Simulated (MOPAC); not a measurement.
**MNDO run of C2H8AlBO (SMILES [BH2][AlH][CH2]OC)**

What is the adiabatic ionisation energy of C2H8AlBO at MNDO? 

The calculation is run with MOPAC 23.2.5.

1 further run of the same task is left out (set aside as unsound or not needed).

## 1. The structure to begin with

C2H8AlBO has 13 atoms, charge 0, and is taken as a singlet. As SMILES, `[BH2][AlH][CH2]OC`. All atoms were displaced at random from a relaxed shape. The run starts from this shape.

Bond lengths: B1–Al2 2.105 Å, Al2–C3 2.006 Å, C3–O4 1.442 Å, O4–C5 1.369 Å, B1–H6 1.185 Å, B1–H7 1.198 Å, Al2–H8 1.602 Å, C3–H9 1.105 Å, C3–H10 1.068 Å, C5–H11 1.089 Å, C5–H12 1.148 Å, C5–H13 1.093 Å. Some angles: B1–Al2–C3 109.7°, Al2–C3–O4 111.4°, C3–O4–C5 114.8°, B1–Al2–H8 132.7°, C3–Al2–H8 117.6°, Al2–B1–H6 122.6°, Al2–B1–H7 120.6°, Al2–C3–H9 109.7°, Al2–C3–H10 113.6°, O4–C3–H9 109.4°.

## 2. A structure relaxation at MNDO

The input, run.mop:

```
MNDO CHARGE=0 BONDS GNORM=0.01 CYCLES=300 PRECISE DISP AUX(PRECISION=6) T=10M THREADS=1
C2H8AlBO charge 0

B     -1.619530     0.926712    -0.355240
Al    -0.756064     0.246060     1.439330
C      1.045747    -0.550353     1.063036
O      1.567091    -0.096407    -0.202065
C      0.714072    -0.248392    -1.261999
H     -1.434324     2.018320    -0.778621
H     -2.323686     0.207007    -1.004388
H     -1.287508     0.196057     2.949753
H      0.970818    -1.652333     1.055638
H      1.783735    -0.306423     1.796140
H      1.240858     0.048231    -2.167511
H     -0.176710     0.470411    -1.180382
H      0.291132    -1.253000    -1.345413
```

Launch:

```console
mopac run.mop
```

run.out:

```text
MOPAC v23.2.5
MNDO CALCULATION RESULTS

 *  MNDO       - The MNDO Hamiltonian to be used
 *
 *
 *
 *                 CHARGE ON SYSTEM = 0
 *
 *
 *
 *  PRECISE    - TIGHTER CRITERIA TO BE USED
 *  THREADS=1  - MULTI-THREADING NOT USED
 *  CYCLES=    - DO A MAXIMUM OF 300 STEPS
 *  GNORM      - EXIT WHEN GRADIENT NORM DROPS BELOW 0.010
 *  AUX        - OUTPUT AUXILIARY INFORMATION
 *  DISP       - PRINT DISPERSION AND HYDROGEN BOND ENERGIES
 *  BONDS      - FINAL BOND-ORDER MATRIX TO BE PRINTED
MNDO CHARGE=0 BONDS GNORM=0.01 CYCLES=300 PRECISE DISP AUX(PRECISION=6) T=10M THREADS=1
 C2H8AlBO charge 0

   ATOM   CHEMICAL          X               Y               Z
  NUMBER   SYMBOL      (ANGSTROMS)     (ANGSTROMS)     (ANGSTROMS)

     1       B         -1.61953000  *   0.92671200  *  -0.35524000  *
     2      Al         -0.75606400  *   0.24606000  *   1.43933000  *
     3       C          1.04574700  *  -0.55035300  *   1.06303600  *
     4       O          1.56709100  *  -0.09640700  *  -0.20206500  *
     5       C          0.71407200  *  -0.24839200  *  -1.26199900  *
     6       H         -1.43432400  *   2.01832000  *  -0.77862100  *
     7       H         -2.32368600  *   0.20700700  *  -1.00438800  *
     8       H         -1.28750800  *   0.19605700  *   2.94975300  *
     9       H          0.97081800  *  -1.65233300  *   1.05563800  *
    10       H          1.78373500  *  -0.30642300  *   1.79614000  *
    11       H          1.24085800  *   0.04823100  *  -2.16751100  *
    12       H         -0.17671000  *   0.47041100  *  -1.18038200  *
    13       H          0.29113200  *  -1.25300000  *  -1.34541300  *

          CARTESIAN COORDINATES

    NO.       ATOM           X           Y           Z

     1         B         -1.6195      0.9267     -0.3552
     2        Al         -0.7561      0.2461      1.4393
     3         C          1.0457     -0.5504      1.0630
     4         O          1.5671     -0.0964     -0.2021
     5         C          0.7141     -0.2484     -1.2620
     6         H         -1.4343      2.0183     -0.7786
     7         H         -2.3237      0.2070     -1.0044
     8         H         -1.2875      0.1961      2.9498
     9         H          0.9708     -1.6523      1.0556
    10         H          1.7837     -0.3064      1.7961
    11         H          1.2409      0.0482     -2.1675
    12         H         -0.1767      0.4704     -1.1804
    13         H          0.2911     -1.2530     -1.3454

           Empirical Formula: C2 H8 O B Al  =    13 atoms

      MOLECULAR POINT GROUP   :   C1

      RHF CALCULATION, NO. OF DOUBLY OCCUPIED LEVELS = 14

          Geometry optimization using EF

          DIAGONAL MATRIX USED AS START HESSIAN

 CYCLE:     1 TIME:   0.004 TIME LEFT: 10.00M  GRAD.:   130.095 HEAT:  11.76627
 CYCLE:     2 TIME:   0.004 TIME LEFT: 10.00M  GRAD.:   112.118 HEAT:  6.202119
 CYCLE:     3 TIME:   0.004 TIME LEFT: 10.00M  GRAD.:    87.551 HEAT: 0.4089196
 CYCLE:     4 TIME:   0.004 TIME LEFT: 10.00M  GRAD.:    78.050 HEAT: -2.455179
 CYCLE:     5 TIME:   0.004 TIME LEFT: 10.00M  GRAD.:    50.516 HEAT: -4.309571
 CYCLE:     6 TIME:   0.004 TIME LEFT: 10.00M  GRAD.:    44.982 HEAT: -5.844420
 CYCLE:     7 TIME:   0.004 TIME LEFT: 10.00M  GRAD.:    65.246 HEAT: -6.035424
 CYCLE:     8 TIME:   0.000 TIME LEFT: 10.00M  GRAD.:    38.569 HEAT: -7.460163
 CYCLE:     9 TIME:   0.008 TIME LEFT: 10.00M  GRAD.:    34.758 HEAT: -8.091574
 CYCLE:    10 TIME:   0.000 TIME LEFT: 10.00M  GRAD.:    29.241 HEAT: -8.678564
[... 152 lines of further cycles ...]
 CYCLE:   163 TIME:   0.004 TIME LEFT:  9.99M  GRAD.:     0.154 HEAT: -21.77036
 CYCLE:   164 TIME:   0.004 TIME LEFT:  9.99M  GRAD.:     0.128 HEAT: -21.77037
 CYCLE:   165 TIME:   0.000 TIME LEFT:  9.99M  GRAD.:     0.063 HEAT: -21.77038
 CYCLE:   166 TIME:   0.004 TIME LEFT:  9.99M  GRAD.:     0.040 HEAT: -21.77038
 CYCLE:   167 TIME:   0.004 TIME LEFT:  9.99M  GRAD.:     0.037 HEAT: -21.77039
 CYCLE:   168 TIME:   0.004 TIME LEFT:  9.99M  GRAD.:     0.022 HEAT: -21.77039
 CYCLE:   169 TIME:   0.004 TIME LEFT:  9.99M  GRAD.:     0.013 HEAT: -21.77039
 CYCLE:   170 TIME:   0.000 TIME LEFT:  9.99M  GRAD.:     0.015 HEAT: -21.77039
 CYCLE:   171 TIME:   0.004 TIME LEFT:  9.99M  GRAD.:     0.011 HEAT: -21.77039
 CYCLE:   172 TIME:   0.004 TIME LEFT:  9.99M  GRAD.:     0.008 HEAT: -21.77039

     GRADIENT =  0.00822 IS LESS THAN CUTOFF =  0.01000

 -------------------------------------------------------------------------------
 MNDO CHARGE=0 BONDS GNORM=0.01 CYCLES=300 PRECISE DISP AUX(PRECISION=6) T=10M THREADS=1
 C2H8AlBO charge 0

     GEOMETRY OPTIMISED USING EIGENVECTOR FOLLOWING (EF).
     SCF FIELD WAS ACHIEVED

                              MNDO CALCULATION

          FINAL HEAT OF FORMATION =        -21.77039 KCAL/MOL =     -91.08730 KJ/MOL

          TOTAL ENERGY            =     -18648.46734 KCAL/MOL = ELECTRONIC ENERGY + CORE-CORE REPULSION
          ENERGY OF ATOMS         =      18626.69695 KCAL/MOL
                              SUM =        -21.77039 KCAL/MOL
          DISPERSION ENERGY       =          0.00000 KCAL/MOL
                              SUM =        -21.77039 KCAL/MOL = FINAL HEAT OF FORMATION

          TOTAL ENERGY            =       -808.67408 EV
          ELECTRONIC ENERGY       =      -2664.58725 EV
          CORE-CORE REPULSION     =       1855.91317 EV
          COSMO AREA              =        143.08 SQUARE ANGSTROMS
          COSMO VOLUME            =        131.93 CUBIC ANGSTROMS

          GRADIENT NORM           =          0.00822          =       0.00228 PER ATOM
          IONIZATION POTENTIAL    =         10.498465 EV
          HOMO LUMO ENERGIES (EV) =        -10.498 -0.156
          NO. OF FILLED LEVELS    =         14
          MOLECULAR WEIGHT        =         85.8761         POINT GROUP:  Cs

          MOLECULAR DIMENSIONS (Angstroms)

            Atom       Atom       Distance
            H    12    H     6     6.27399
            H    11    H     8     4.69772
            H     7    H    13     3.45016

          SCF CALCULATIONS        =        186

          WALL-CLOCK TIME         =      0.516 SECONDS
          COMPUTATION TIME        =      0.300 SECONDS

   ATOM   CHEMICAL          X               Y               Z
  NUMBER   SYMBOL      (ANGSTROMS)     (ANGSTROMS)     (ANGSTROMS)

     1       B         -2.06972503  *   1.59882350  *   0.62504947  *
     2      Al         -0.90774637  *   0.27729949  *   1.40402660  *
     3       C          0.54224406  *  -0.55632149  *   0.60047628  *
     4       O          0.79387519  *  -0.16448734  *  -0.71782622  *
     5       C          1.86252737  *  -0.72791525  *  -1.42003178  *
     6       H         -1.89301804  *   2.74402026  *   0.69930638  *
     7       H         -3.05169998  *   1.34771618  *   0.05859490  *
     8       H         -1.16506643  *  -0.11717389  *   2.72935749  *
     9       H          0.36387844  *  -1.66603430  *   0.66491800  *
    10       H          1.43775963  *  -0.36724917  *   1.25604906  *
    11       H          1.86877192  *  -0.27076985  *  -2.43779081  *
    12       H          1.76608693  *  -1.83593588  *  -1.53629706  *
    13       H          2.85100138  *  -0.52186129  *  -0.93941757  *

                             CARTESIAN COORDINATES

   1    B       -2.069725027     1.598823501     0.625049470
   2   Al       -0.907746373     0.277299492     1.404026602
   3    C        0.542244064    -0.556321491     0.600476277
   4    O        0.793875190    -0.164487340    -0.717826217
   5    C        1.862527374    -0.727915253    -1.420031779
   6    H       -1.893018036     2.744020263     0.699306379
   7    H       -3.051699982     1.347716179     0.058594896
   8    H       -1.165066429    -0.117173886     2.729357487
   9    H        0.363878441    -1.666034302     0.664918002
  10    H        1.437759626    -0.367249171     1.256049060
  11    H        1.868771916    -0.270769847    -2.437790807
  12    H        1.766086931    -1.835935882    -1.536297065
  13    H        2.851001378    -0.521861285    -0.939417570

           Empirical Formula: C2 H8 O B Al  =    13 atoms

      MOLECULAR POINT GROUP   :   Cs

                  EIGENVALUES
 -42.86584 -29.79197 -25.64562 -20.97307 -17.49725 -16.18308 -15.79697 -13.75913
 -13.69981 -12.96133 -12.52405 -11.12956 -10.83886 -10.49847  -0.15644   0.87515
   0.92108   2.64842   3.63680   3.85869   3.87185   4.19968   4.42165   5.05171
   5.12812   5.66667   6.22947   6.90206

              NET ATOMIC CHARGES AND DIPOLE CONTRIBUTIONS

  ATOM NO.   TYPE          CHARGE      No. of ELECS.   s-Pop       p-Pop
    1          B          -0.000594        3.0006     1.35471     1.64588
    2         Al           0.707418        2.2926     0.97399     1.31860
    3          C          -0.025041        4.0250     1.25801     2.76703
    4          O          -0.341477        6.3415     1.82124     4.52024
    5          C           0.206224        3.7938     1.22247     2.57130
    6          H          -0.100872        1.1009     1.10087
    7          H          -0.100845        1.1008     1.10084
    8          H          -0.245649        1.2456     1.24565
    9          H          -0.025958        1.0260     1.02596
   10          H          -0.025978        1.0260     1.02598
   11          H           0.007884        0.9921     0.99212
   12          H          -0.027551        1.0276     1.02755
   13          H          -0.027561        1.0276     1.02756
 DIPOLE           X         Y         Z       TOTAL
 POINT-CHG.     0.404    -0.735     0.876     1.213
 HYBRID         0.484    -0.301    -0.214     0.609
 SUM            0.888    -1.037     0.662     1.517

          ATOMIC ORBITAL ELECTRON POPULATIONS

     Atom    s        px        py        pz
    1  B   1.35471   0.60983   0.81097   0.22508
    2 Al   0.97399   0.41927   0.33245   0.56688
    3  C   1.25801   1.02966   0.94282   0.79455
    4  O   1.82124   1.52965   1.71237   1.27822
    5  C   1.22247   0.81645   0.87341   0.88144
    6  H   1.10087
    7  H   1.10084
    8  H   1.24565
    9  H   1.02596
   10  H   1.02598
   11  H   0.99212
   12  H   1.02755
   13  H   1.02756

          BONDING CONTRIBUTION OF EACH M.O.

  1.0450  1.6997  1.3917  1.5349  2.0731  1.4218  1.5530  2.0868  1.9197  2.0703
  1.7005  1.9240  0.8548  2.0054 -0.2252 -0.5286 -2.0025 -1.7880 -1.5051 -1.8955
 -1.8251 -1.9554 -1.9652 -2.0456 -2.1112 -1.7835 -1.7683 -1.8815

            (VALENCIES)   BOND ORDERS

     1  B     (2.804)     6  H 0.928     7  H 0.928     2 Al 0.895     8  H 0.027     3  C 0.020

     2 Al     (2.832)     8  H 0.896     1  B 0.895     3  C 0.891     6  H 0.048     7  H 0.048    10  H 0.020
                          9  H 0.019     5  C 0.011

     3  C     (3.814)     4  O 0.971     9  H 0.946    10  H 0.946     2 Al 0.891     1  B 0.020     5  C 0.015
                         11  H 0.012

     4  O     (2.046)     5  C 0.974     3  C 0.971    13  H 0.023    12  H 0.023     9  H 0.022    10  H 0.022

     5  C     (3.868)     4  O 0.974    11  H 0.962    12  H 0.951    13  H 0.951     3  C 0.015     2 Al 0.011

     6  H     (0.990)     1  B 0.928     2 Al 0.048

     7  H     (0.990)     1  B 0.928     2 Al 0.048

     8  H     (0.940)     2 Al 0.896     1  B 0.027

     9  H     (0.999)     3  C 0.946     4  O 0.022     2 Al 0.019

    10  H     (0.999)     3  C 0.946     4  O 0.022     2 Al 0.020

    11  H     (1.000)     5  C 0.962     3  C 0.012

    12  H     (0.999)     5  C 0.951     4  O 0.023    13  H 0.014

    13  H     (0.999)     5  C 0.951     4  O 0.023    12  H 0.014

 *                    *
 * JOB ENDED NORMALLY *
 *                    *

 TOTAL JOB TIME:             0.52 SECONDS

 == MOPAC DONE ==
```

It took 0.54 s on 1 thread of Arm Neoverse V2, shared host.

Step by step:

```tsv
step	energy from the first frame kept (eV)	largest force (eV/Å)
0	0.0000	3.1672
7	-0.8337	0.8678
14	-1.0550	0.5017
21	-1.2074	0.3899
28	-1.2782	0.1029
35	-1.2913	0.0758
42	-1.2990	0.0523
49	-1.3019	0.0308
56	-1.3078	0.0898
63	-1.3193	0.0666
70	-1.3255	0.1160
77	-1.3355	0.1939
84	-1.3515	0.2663
91	-1.3949	0.1451
98	-1.4269	0.2744
105	-1.4352	0.0722
112	-1.4411	0.0570
119	-1.4496	0.1017
126	-1.4507	0.0062
133	-1.4508	0.0167
140	-1.4530	0.0715
147	-1.4539	0.0819
154	-1.4543	0.0117
161	-1.4543	0.0038
168	-1.4543	0.0004
171	-1.4543	0.0002
```

After the run. Bond lengths: B1–Al2 1.924 Å, Al2–C3 1.856 Å, C3–O4 1.398 Å, O4–C5 1.397 Å, B1–H6 1.161 Å, B1–H7 1.161 Å, Al2–H8 1.407 Å, C3–H9 1.126 Å, C3–H10 1.126 Å, C5–H11 1.116 Å, C5–H12 1.118 Å, C5–H13 1.118 Å. Some angles: B1–Al2–C3 127.2°, Al2–C3–O4 115.0°, C3–O4–C5 119.9°, B1–Al2–H8 117.6°, C3–Al2–H8 115.2°, Al2–B1–H6 124.0°, Al2–B1–H7 124.0°, Al2–C3–H9 107.1°, Al2–C3–H10 107.1°, O4–C3–H9 111.0°.

[end of part 1 of 2]
